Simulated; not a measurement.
**Hf2ZrSiBi2O11: random occupations of a lattice**

The task, for Hf2ZrSiBi2O11: see how the arrangement of the elements on one lattice changes energy, volume and gap.

All numbers below are computed with an electronic-structure code (DFT PBE, scalar-relativistic, plane waves, PAW).

## (1) Starting point

The cell holds 17 atoms (Bi2Hf2O11SiZr): a = 5.947 Å, b = 5.947 Å, c = 5.947 Å, α = 80.41°, β = 70.53°, γ = 60.00°.

The sites of an ideal fluorite lattice, at a guessed lattice constant, take 2 Hf, 1 Si, 1 Zr, 2 Bi; 11 O, 1 vacancies (sublattices apart by semicolons), with a shake of 0.02 Å. Warren-Cowley parameters of the first shell (negative: unlike neighbours preferred): Bi-Hf -0.25, Bi-Si +0.00, Bi-Zr +0.00, Hf-Si -0.25, Hf-Zr -0.25, Si-Zr -0.50. In a cell this small the draw can fall short of the order aimed at.

As a file:

```xyz
17
Lattice="4.8559 2.4280 -2.4280 2.4280 4.8559 2.4280 4.8559 -2.4280 2.4280" Properties=species:S:1:pos:R:3 pbc="T T T"
O     6.0989    1.2370    1.2387
O     8.5001    3.6491    1.2052
O     6.0600    3.6136   -1.2522
O     3.6380    3.6436    1.2060
O     6.1258    6.0844    1.1643
O     8.5072    3.6138    3.6529
O     8.4715    1.1988    1.1976
O     8.5320    6.0598    1.2175
O     3.6657    1.2264    1.2193
O     6.0517    3.6062    1.1937
O     6.0950    1.2243    3.6209
Si    7.2619    2.4593   -0.0078
Zr    4.8651    2.4187    2.4259
Hf    4.8387   -0.0035    0.0159
Hf    4.8602   -2.4246    2.4262
Bi    7.2755   -0.0044    2.4243
Bi    9.6929    2.4513    2.4276
```

## (2) Relaxing on a coarse mesh

Cell and atoms move without symmetry, on a coarse mesh with loose thresholds.

Contents of input.yaml:

```yaml
crystal:
  lattice:
    - [4.85590066, 2.42795033, -2.42795033]
    - [2.42795033, 4.85590066, 2.42795033]
    - [4.85590066, -2.42795033, 2.42795033]
  atoms:
    - { symbol: O, position: [0.4578678287, 0.3398991949, 0.6281688421] }
    - { symbol: O, position: [0.7936544458, 0.6664427347, 0.6235881987] }
    - { symbol: O, position: [0.9629108727, 0.3241963434, 0.1229592555] }
    - { symbol: O, position: [0.2926817044, 0.6657988075, 0.123610225] }
    - { symbol: O, position: [0.6397801585, 0.9951810875, 0.1241418193] }
    - { symbol: O, position: [0.3731204668, 0.9976500309, 0.8799854622] }
    - { symbol: O, position: [0.7079190142, 0.3290017442, 0.8721612986] }
    - { symbol: O, position: [0.8775776314, 0.9990880996, 0.3799237765] }
    - { symbol: O, position: [0.2102914817, 0.3357707797, 0.3767153248] }
    - { symbol: O, position: [0.542041426, 0.658989669, 0.3747183376] }
    - { symbol: O, position: [0.0482120691, 0.6651964941, 0.8743664428] }
    - { symbol: Si, position: [0.8334786641, 0.3365772152, 0.4937026848] }
    - { symbol: Zr, position: [0.1676519848, 0.665115934, 0.501675132] }
    - { symbol: Hf, position: [0.4953797729, 0.0017017392, 0.50022928] }
    - { symbol: Hf, position: [0.0008478554, 0.0002212623, 0.9999183382] }
    - { symbol: Bi, position: [0.3329579586, 0.3322235804, 0.9992138097] }
    - { symbol: Bi, position: [0.6655898424, 0.6698268803, 0.9956071487] }
  symmetry: { detect: false }
basis:
  ecutwfc: 420
kpoints:
  mp_grid: { grid: [2, 2, 2], shift: [0.5, 0.5, 0.5] }
hamiltonian:
  xc: pbe
scf:
  occupations: { method: gaussian, width: 0.1 }
  lower_state_search: "off"
output:
  forces: true
  stress: true
  eigenvalues: true
relax:
  adjacent_minimum: "off"
  f_tol: 0.04
  max_steps: 50
  cell: { stress_tol: 0.3 }
```

Run with:

```bash
> dft run input.yaml --threads 4 --pin off --max-ram 9216MiB --backend cpu --events-out ev --progress --plain --runs-dir out
```

The log of the run, cut to the lines that bear on the results:

```text
Warning: RAYON_NUM_THREADS=4 ignored (pool sized by the plan → 4); use --threads N
[...]
Pseudopotentials: kind: paw
Pseudopotential: O, paw, valence charge 6, recommended cutoff 420 eV (normal), O.paw
Pseudopotential: Si, paw, valence charge 4, recommended cutoff 420 eV (normal), Si.paw
Pseudopotential: Zr, paw, valence charge 12, recommended cutoff 420 eV (normal), Zr.paw
Pseudopotential: Hf, paw, valence charge 26, recommended cutoff 420 eV (normal), Hf.paw
Pseudopotential: Bi, paw, valence charge 15, recommended cutoff 420 eV (normal), Bi.paw
Functional definition: PBE
[...]
Crystal: 17 atoms, lattice volume = 171.752 Å³
[...]
relax step  10: F+E_penalty+E_count = -67313.01267816 eV  Δ(F+E_penalty+E_count) = -5.997e-2 eV  max|allowed force component| = 5.889e-2 eV/Å  Δτ_max = 0.0427 Å  P = +0.115 GPa  Ω = 205.356 Å³  energy of the carried Pulay correction = -1.536e-1 eV  (7 SCF iters, dr2 threshold 1.70e-6 eV, accepted)
relax step  11: F+E_penalty+E_count = -67313.01406889 eV  Δ(F+E_penalty+E_count) = -1.391e-3 eV  max|allowed force component| = 2.533e-2 eV/Å  Δτ_max = 0.0144 Å  P = -0.021 GPa  Ω = 205.445 Å³  energy of the carried Pulay correction = -1.540e-1 eV  (7 SCF iters, dr2 threshold 2.17e-7 eV, accepted)
relax step  12: F+E_penalty+E_count = -67313.46260880 eV  Δ(F+E_penalty+E_count) = -4.485e-1 eV  max|allowed force component| = 3.428e-2 eV/Å  Δτ_max = 0.0000 Å  P = +2.917 GPa  Ω = 205.445 Å³  stress off target by 3.84e0 GPa  SCF on the basis re-selected at this cell (its energy is not [...]
```

## (3) The output, continued: elements placed on the fluorite lattice with unlike neighbours

Output, continued:

```text
relax step  13: F+E_penalty+E_count = -67313.48531157 eV  Δ(F+E_penalty+E_count) = -2.270e-2 eV  max|allowed force component| = 8.080e-2 eV/Å  Δτ_max = 0.0299 Å  P = +0.173 GPa  Ω = 208.715 Å³  energy of the carried Pulay correction = -1.481e-2 eV  (7 SCF iters, dr2 threshold 1.70e-6 eV, accepted)
relax step  14: F+E_penalty+E_count = -67313.48514261 eV  Δ(F+E_penalty+E_count) = +1.690e-4 eV  max|allowed force component| = 4.677e-2 eV/Å  Δτ_max = 0.0196 Å  P = -0.040 GPa  Ω = 209.197 Å³  energy of the carried Pulay correction = -1.708e-2 eV  (7 SCF iters, dr2 threshold 4.08e-7 eV, accepted)
relax step  15: F+E_penalty+E_count = -67313.48626035 eV  Δ(F+E_penalty+E_count) = -1.118e-3 eV  max|allowed force component| = 1.048e-2 eV/Å  Δτ_max = 0.0090 Å  P = -0.007 GPa  Ω = 209.162 Å³  energy of the carried Pulay correction = -1.693e-2 eV  (6 SCF iters, dr2 threshold 1.37e-7 eV, accepted)
iter 1 solved again at ethr=9.89e-8 eV; its pass at ethr=3.10e-3 eV (dr2=1.62e-4 eV) is discarded
SCF iter   1: F=—  HF=-67313.503765 eV  |F-HF|=—  |Δ(HF+E_count)|=         —  Δρ=2.39e-4  dr2=1.21e-5  ethr=9.89e-8  ⟨swp⟩=4.5  Hψ=2666  notcnv=0
SCF iter   2: F=—  HF=-67313.504155 eV  |F-HF|=—  |Δ(HF+E_count)|=   3.90e-4  Δρ=1.19e-4  dr2=3.96e-6  ethr=7.40e-9  ⟨swp⟩=2.0  Hψ=700  notcnv=0
SCF iter   3: F=—  HF=-67313.504270 eV  |F-HF|=—  |Δ(HF+E_count)|=   1.14e-4  Δρ=5.27e-5  dr2=5.07e-7  ethr=2.41e-9  ⟨swp⟩=2.0  Hψ=554  notcnv=0
SCF iter   4: F=—  HF=-67313.504296 eV  |F-HF|=—  |Δ(HF+E_count)|=   2.57e-5  Δρ=3.37e-6  dr2=1.56e-8  ethr=3.09e-10  ⟨swp⟩=2.0  Hψ=636  notcnv=0
SCF iter   5: F=-67313.504296 eV  HF=-67313.504296 eV  |F-HF|=6.52e-9  |Δ(HF+E_count)|=   1.24e-8  Δρ=1.62e-6  dr2=3.31e-9  ethr=3.73e-12  ⟨swp⟩=5.8  Hψ=1561  notcnv=0
SCF 16 converged in 5 iterations: F = -67313.504296 eV  dr2 = 3.31e-9
relax step  16: F+E_penalty+E_count = -67313.50429562 eV  Δ(F+E_penalty+E_count) = -1.804e-2 eV  max|allowed force component| = 1.099e-2 eV/Å  Δτ_max = 0.0000 Å  P = +0.026 GPa  Ω = 209.162 Å³  stress off target by 9.54e-2 GPa  SCF on the basis re-selected at this cell (its energy is not comparable with the rows above)  (5 SCF iters)
basis re-selected at this cell: Δ(F+E_penalty+E_count) = -1.804e-2 eV, ΔP = +0.032 GPa vs the last step (what re-selecting the basis moved, of the pressure what is left beyond the Pulay correction that the steps carried, after the strain that the cell walked since its last selection, with what the two solves' SCF thresholds leave and, on support functions, any second-order correction that the steps lacked; it is no measure of the basis error at this ecutwfc). This SCF's stress stands 9.54e-2 GPa from its target on what of the cell is left free (relax.cell.stress_tol is 3.00e-1 GPa) and its largest allowed force component is 1.10e-2 eV/Å (relax.f_tol is 4.00e-2 eV/Å): within both
SCF converged after 5 iterations
Free energy (F): -67313.504296 eV
Harris-Foulkes:  -67313.504296 eV  (|F-HF|=6.52e-9)
Internal energy: -67313.504296 eV  (E = F + TS)
E sigma→0 (E₀):  -67313.504296 eV
Fermi energy:    13.210800 eV
--- Per-component energies (eV) ---
  E_band       = -295.449752
  E_kinetic    = 3754.440765
  E_local      = -19749.730516  (includes V_loc(G=0)·N_el)
  E_nonlocal   = -732.467626
  E_hartree    = 8365.233761
  E_xc         = -1938.151902
  E_vxc        = -2103.285791  (∫ρ·V_xc dr)
  E_paw        = -40383.276026  (= ΣΔE_a)
  E_vpaw       = 1805.094581  (= ΣTr[D̂ρ^β])
  E_aug_tail   = 0.026338  (compensation charges beyond the density's cutoff)
  E_ewald      = -16629.579090
  E_smearing   = -0.000000  (= −TS)
  E_closure    = -0.000000  (closes the sum)
  Σ components = -67313.504296   (vs F -67313.504296, Δ=0.00e0)
--- Forces (eV/Å), atoms counted from 1 ---
  atom   1  O      0.00034166     0.00265444    -0.00449482
  atom   2  O      0.00291985    -0.00078359    -0.00401514
  atom   3  O      0.00141207    -0.00367286     0.00496811
  atom   4  O      0.00519902    -0.00466939    -0.00265373
  atom   5  O      0.00239485     0.00131095    -0.00357459
  atom   6  O     -0.00472822     0.00262211    -0.00247799
  atom   7  O      0.00211723    -0.00084124     0.00001644
  atom   8  O      0.00237719    -0.00723639     0.00301554
  atom   9  O     -0.00363924    -0.00187720     0.00629352
  atom  10  O      0.00481545    -0.00474128     0.00351356
  atom  11  O     -0.00578528     0.00474748    -0.00262779
  atom  12  Si    -0.00258027    -0.00551536     0.00533500
  atom  13  Zr    -0.00440182     0.00836354     0.00865687
  atom  14  Hf     0.00452537     0.01099631    -0.00621739
  atom  15  Hf    -0.00725307     0.00116701    -0.00341548
  atom  16  Bi     0.00912030    -0.00146080     0.00098532
  atom  17  Bi    -0.00684666    -0.00104047    -0.00330267
  max |Σ_I F_I| component: 2.33e-5 eV/Å
--- Stress (GPa, compression-positive) ---
        0.049288      -0.066432      -0.000688
       -0.066432      -0.007044      -0.021395
       -0.000688      -0.021395       0.035013
  P = ⅓ Tr σ = 0.0258 GPa (0.258 kbar)
--- Band table (eV) ---
  k-point 0: bands = ["-49.5441", "-49.0802", "-36.1539", "-18.4095", "-18.2758", "-18.2470", "-17.9424", "-17.8222", "-17.8153", "-14.4502", "-14.3066", "-14.3009", "-10.6784", "-10.6306", "-10.5939", "-10.5789", "-10.5613", "-10.5523", "-10.5354", "-10.5231", "-10.4994", "-10.4864", "-7.0341", "-6.1900", "-5.8826", "-5.7706", "-5.4639", "-5.2987", "-5.0921", "-4.9726", "-4.8383", "-4.7107", "-4.5020", "0.5631", "0.5648", "0.5793", "0.5885", "0.5908", "0.6053", "0.6095", "1.0347", "1.0452", "1.0522", "1.0557", "1.0599", "1.0861", "1.0933", "1.8836", "2.1850", "4.4582", "6.0368", "6.4228", "6.5141", "6.7038", "6.9300", "7.1496", "7.3824", "7.6507", "7.7425", "7.8912", "8.0431", "8.3583", "8.4595", "8.5538", "8.7582", "8.8578", "9.0174", "9.1861", "9.3198", "9.5112", "9.6259", "9.8566", "9.9328", "10.0577", "10.1153", "10.3081", "10.4192", "10.5807", "10.7813", "11.0634", "11.2643", "11.5776", "14.9187", "15.5667", "15.7615", "15.9796", "16.2171", "16.3823", "16.5515", "16.6047", "16.9236", "17.0433", "17.3266", "17.4172", "17.6472", "17.8899", "18.0948", "18.7621", "18.9944"]
  k-point 1: bands = ["-49.5441", "-49.0802", "-36.1539", "-18.3830", "-18.2753", "-18.2414", "-17.9730", "-17.8268", "-17.8174", "-14.4518", "-14.3070", "-14.3009", "-10.6793", "-10.6255", "-10.5935", "-10.5761", "-10.5610", "-10.5496", "-10.5371", "-10.5244", "-10.4992", "-10.4870", "-6.9219", "-6.2635", "-5.8830", "-5.6772", "-5.5228", "-5.3893", "-5.0833", "-5.0335", "-4.7742", "-4.7228", "-4.5111", "0.5635", "0.5647", "0.5793", "0.5885", "0.5910", "0.6046", "0.6088", "1.0345", "1.0453", "1.0483", "1.0554", "1.0590", "1.0862", "1.0927", "1.9214", "2.2777", "4.3970", "6.1414", "6.3443", "6.4885", "6.6628", "6.9309", "7.0102", "7.3151", "7.4615", "7.5731", "7.7670", "8.1050", "8.2895", "8.4399", "8.6860", "8.8571", "8.9235", "9.0896", "9.2862", "9.4763", "9.6171", "9.7180", "9.8034", "9.9369", "10.0430", "10.1034", "10.4165", "10.5016", "10.6843", "10.7751", "11.0157", "11.2819", "11.5841", "14.9987", "15.2852", "15.4986", "15.8149", "16.0762", "16.4714", "16.5948", "16.7684", "16.9882", "17.1183", "17.3131", "17.5412", "17.7259", "17.8605", "18.1727", "18.6461", "18.9675"]
  k-point 2: bands = ["-49.5441", "-49.0802", "-36.1539", "-18.4095", "-18.2759", "-18.2470", "-17.9424", "-17.8225", "-17.8141", "-14.4502", "-14.3126", "-14.2998", "-10.6871", "-10.6244", "-10.6051", "-10.5742", "-10.5665", "-10.5527", "-10.5367", "-10.5093", "-10.5019", "-10.4840", "-6.8316", "-6.2437", "-5.7794", "-5.7090", "-5.5645", "-5.3499", "-5.1939", "-5.0017", "-4.9445", "-4.7779", "-4.4707", "0.5588", "0.5647", "0.5833", "0.5889", "0.5924", "0.6009", "0.6118", "1.0321", "1.0401", "1.0516", "1.0558", "1.0605", "1.0855", "1.0925", "1.9279", "2.1704", "4.9308", "6.0241", "6.4834", "6.5981", "6.7354", "6.9808", "7.1376", "7.3252", "7.6215", "7.8188", "7.9140", "8.0769", "8.1829", "8.3452", "8.5709", "8.7793", "8.9799", "9.1032", "9.2001", "9.3542", "9.3883", "9.5872", "9.7197", "9.8452", "10.0638", "10.1242", "10.2477", "10.4643", "10.5744", "10.7844", "10.8924", "11.0078", "11.2341", "14.8371", "15.5012", "15.7802", "15.9703", "16.0603", "16.3246", "16.5959", "16.7844", "16.9115", "17.1209", "17.2797", "17.6370", "17.7970", "17.9427", "18.1867", "18.8132", "19.1173"]
  k-point 3: bands = ["-49.5441", "-49.0802", "-36.1539", "-18.3829", "-18.2755", "-18.2414", "-17.9730", "-17.8275", "-17.8159", "-14.4517", "-14.3128", "-14.3000", "-10.6840", "-10.6244", "-10.6036", "-10.5744", "-10.5657", "-10.5517", "-10.5346", "-10.5093", "-10.5024", "-10.4838", "-6.7715", "-6.0640", "-5.9295", "-5.7055", "-5.5747", "-5.3933", "-5.2912", "-4.9982", "-4.9304", "-4.7736", "-4.4656", "0.5591", "0.5650", "0.5834", "0.5889", "0.5928", "0.6008", "0.6106", "1.0344", "1.0399", "1.0482", "1.0553", "1.0584", "1.0857", "1.0914", "2.0455", "2.1578", "4.8144", "6.3598", "6.5754", "6.6657", "6.7084", "6.8851", "7.0288", "7.2963", "7.4296", "7.6071", "7.8190", "7.9545", "8.0621", "8.2003", "8.4395", "8.8385", "9.0224", "9.0649", "9.2284", "9.3651", "9.4896", "9.6883", "9.8569", "9.9807", "10.1112", "10.1638", "10.4330", "10.5037", "10.5803", "10.7775", "10.8792", "11.1520", "11.3801", "14.9066", "15.3829", "15.7740", "15.9529", "16.0601", "16.1796", "16.3646", "16.6998", "17.0395", "17.0991", "17.3190", "17.5302", "17.7553", "17.8512", "18.3392", "18.9233", "19.1133"]
--- Relaxed structure (14 steps of the walk, 14 accepted, 2 SCFs on fresh bases) ---
  F+E_penalty+E_count = -67313.50429562 eV   max|allowed force component| = 1.099e-2 eV/Å   (the final SCF, on the basis selected at the relaxed cell)
  cell:  # Å, volume = 209.1619 Å³
    - [5.08854469478698, 2.3794291112963717, -2.699133810573636]
    - [2.366975983919736, 5.038207130692216, 2.6238899917256004]
    - [5.210868610140744, -2.738148177948474, 2.58506257462906]
  atoms:
    - { symbol: O, position: [0.5137165208030442, 0.3579992626382046, 0.5621782072042703] }
    - { symbol: O, position: [0.7879682294851038, 0.6274061008314774, 0.5376764590069847] }
    - { symbol: O, position: [0.9105574812251584, 0.33816554845083946, 0.1962829479122662] }
    - { symbol: O, position: [0.23431512975284885, 0.6696444292196235, 0.1442274825683249] }
    - { symbol: O, position: [0.6560908647232291, 1.01781773910736, 0.1508523215719198] }
    - { symbol: O, position: [0.34597675009188544, 1.001774844473768, 0.8352765650520638] }
    - { symbol: O, position: [0.811911996080424, 0.25643591945866817, 0.8001970915845039] }
    - { symbol: O, position: [0.90438216469282, 1.0047866872581315, 0.4428848684997089] }
    - { symbol: O, position: [0.17666854288673203, 0.27034825545756624, 0.46550676762063575] }
    - { symbol: O, position: [0.4079069066897668, 0.7878110432993558, 0.3882764475457622] }
    - { symbol: O, position: [0.046527047162958635, 0.7108226190961647, 0.8275362420845986] }
    - { symbol: Si, position: [0.8624771638583341, 0.3110508639629296, 0.5051662701609955] }
    - { symbol: Zr, position: [0.15613668028149846, 0.6302552045189409, 0.4967094859146396] }
    - { symbol: Hf, position: [0.5309681517498591, -0.008463225001395954, 0.4974391486847092] }
    - { symbol: Hf, position: [0.008086862402796713, 0.002624222453321723, 1.0388896006128818] }
    - { symbol: Bi, position: [0.383016488821247, 0.3346476067091117, 0.9391509346938502] }
    - { symbol: Bi, position: [0.665256196792293, 0.6697544749659337, 1.042434535781886] }
```

Run time: 85 s. Hardware: 4 threads of Intel Xeon Platinum 8175M at 2.50GHz (Skylake/Cascade Lake), shared host; peak memory 0.84 GiB.

The steps of the relaxation:

```tsv
step	energy from step 1 (eV/cell)	largest force component (eV/Å)	pressure (GPa)	volume (Å³)
1	0.0000	4.2427	56.23	171.75
2	-8.7833	4.2740	12.75	196.72
3	-12.7703	1.9918	-3.23	208.89
4	-14.2765	1.0524	-2.35	206.17
5	-14.7691	1.1588	0.35	203.57
6	-15.4007	1.5749	3.02	201.40
7	-15.9431	0.5701	3.32	201.20
8	-16.2189	0.4599	1.31	203.79
9	-16.2069	0.3250	-1.49	207.15
10	-16.2668	0.0589	0.11	205.36
11	-16.2682	0.0253	-0.02	205.45
12	-16.7168	0.0343	2.92	205.45
13	-16.7395	0.0808	0.17	208.71
14	-16.7393	0.0468	-0.04	209.20
15	-16.7404	0.0105	-0.01	209.16
16	-16.7585	0.0110	0.03	209.16
```

Step 1 is the start. Steps 12, 16 repeat the geometry before on a plane-wave basis chosen anew for that cell, so the energy can jump there without any move; the table keeps such jumps.

| input's cell | before | after | change |
| --- | --- | --- | --- |
| a (Å) | 5.947 | 6.232 | +4.8 % |
| b (Å) | 5.947 | 6.154 | +3.5 % |
| c (Å) | 5.947 | 6.429 | +8.1 % |
| α (°) | 80.41 | 82.27 | +1.86° |
| β (°) | 70.53 | 71.03 | +0.50° |
| γ (°) | 60.00 | 63.77 | +3.77° |
| volume (Å³/atom) | 10.10 | 12.30 | +21.8 % |

The atom that moved most is O10, by 0.85 Å, apart from the change of the cell.

## (4) Single point of the final cell

Contents of input.yaml:

```yaml
crystal:
  lattice:
    - [5.088545, 2.379429, -2.699134]
    - [2.366976, 5.038207, 2.62389]
    - [5.210869, -2.738148, 2.585063]
  atoms:
    - { symbol: O, position: [0.5137165208, 0.3579992626, 0.5621782072] }
    - { symbol: O, position: [0.7879682295, 0.6274061008, 0.537676459] }
    - { symbol: O, position: [0.9105574812, 0.3381655485, 0.1962829479] }
    - { symbol: O, position: [0.2343151298, 0.6696444292, 0.1442274826] }
    - { symbol: O, position: [0.6560908647, 0.0178177391, 0.1508523216] }
    - { symbol: O, position: [0.3459767501, 0.0017748445, 0.8352765651] }
    - { symbol: O, position: [0.8119119961, 0.2564359195, 0.8001970916] }
    - { symbol: O, position: [0.9043821647, 0.0047866873, 0.4428848685] }
    - { symbol: O, position: [0.1766685429, 0.2703482555, 0.4655067676] }
    - { symbol: O, position: [0.4079069067, 0.7878110433, 0.3882764475] }
    - { symbol: O, position: [0.0465270472, 0.7108226191, 0.8275362421] }
    - { symbol: Si, position: [0.8624771639, 0.311050864, 0.5051662702] }
    - { symbol: Zr, position: [0.1561366803, 0.6302552045, 0.4967094859] }
    - { symbol: Hf, position: [0.5309681517, 0.991536775, 0.4974391487] }
    - { symbol: Hf, position: [0.0080868624, 0.0026242225, 0.0388896006] }
    - { symbol: Bi, position: [0.3830164888, 0.3346476067, 0.9391509347] }
    - { symbol: Bi, position: [0.6652561968, 0.669754475, 0.0424345358] }
basis:
  ecutwfc: 420
kpoints:
  mp_grid: { grid: [4, 4, 4] }
hamiltonian:
  xc: pbe
scf:
  occupations: { method: gaussian, width: 0.02 }
  n_extra_bands: 8
output:
  forces: true
  stress: true
  eigenvalues: true
  populations: true
  dos:
    method: { smearing: { sigma: 0.1, scheme: gaussian } }
    projected: true
    de: 0.02
```

Run with:

```bash
> dft run input.yaml --threads 4 --pin off --max-ram 9216MiB --backend cpu --events-out ev --progress --plain --runs-dir out
```

The log of the run, cut to the lines that bear on the results:

```text
Warning: RAYON_NUM_THREADS=4 ignored (pool sized by the plan → 4); use --threads N
scf.n_extra_bands = 8 over 82 filled bands (N_el = 164.0): the run solves 90 bands
[...]
[... 4 set-up lines as earlier in the session ...]
[...]
--- Löwdin populations: 17 sites ---
  site symbol       q [e]
     0      O      6.7288
     1      O      6.7276
     2      O      6.7441
     3      O      6.7357
     4      O      6.7146
     5      O      6.7359
     6      O      6.7646
     7      O      6.7045
     8      O      6.7202
     9      O      6.6793
    10      O      6.7480
    11     Si      2.4710
    12     Zr     10.5608
    13     Hf     24.6068
    14     Hf     24.5615
    15     Bi     13.5392
    16     Bi     13.5379
  spilling = 0.004387 (of n_electrons = 164.000000)
```

Wall time 38 s (4 threads of Intel Xeon Platinum 8175M at 2.50GHz (Skylake/Cascade Lake), shared host); peak memory 1.1 GiB.

Site by site:

```tsv
atom	Löwdin electrons
O1	6.73
O2	6.73
O3	6.74
O4	6.74
O5	6.71
O6	6.74
O7	6.76
O8	6.70
O9	6.72
O10	6.68
O11	6.75
Si12	2.47
Zr13	10.56
Hf14	24.61
Hf15	24.56
Bi16	13.54
Bi17	13.54
```

The Löwdin counts miss 0.72 of the 164 electrons, which the atomic orbitals do not span, so they are no charges.

From dos.tsv and pdos.tsv, broadened by 0.1 eV: states an atom by window (eV from the Fermi level), up to where the solved bands end:

```tsv
from	to	total	O 2p	Bi 6p	Hf 5d	Zr 4d	O 2s
-8	-7	0.043	0.028	0.004	0.004	0.002	0.001
-7	-6	0.563	0.390	0.049	0.047	0.019	0.009
-6	-5	0.660	0.497	0.044	0.047	0.024	0.010
-5	-4	0.679	0.552	0.026	0.041	0.022	0.009
-4	-3	0.858	0.749	0.015	0.031	0.023	0.007
-3	-2	0.733	0.657	0.009	0.018	0.012	0.004
-2	-1	0.230	0.200	0.003	0.004	0.002	0.001
-1	0	0.000	0.000	0.000	0.000	0.000	0.000
0	1	0.000	0.000	0.000	0.000	0.000	0.000
1	2	0.094	0.017	0.049	0.011	0.003	0.008
2	3	0.410	0.057	0.144	0.081	0.090	0.017
```

The projections are the largest ones alone and need not add up to the total; deeper states lie under the table's range.

[end of part 1 of 3]
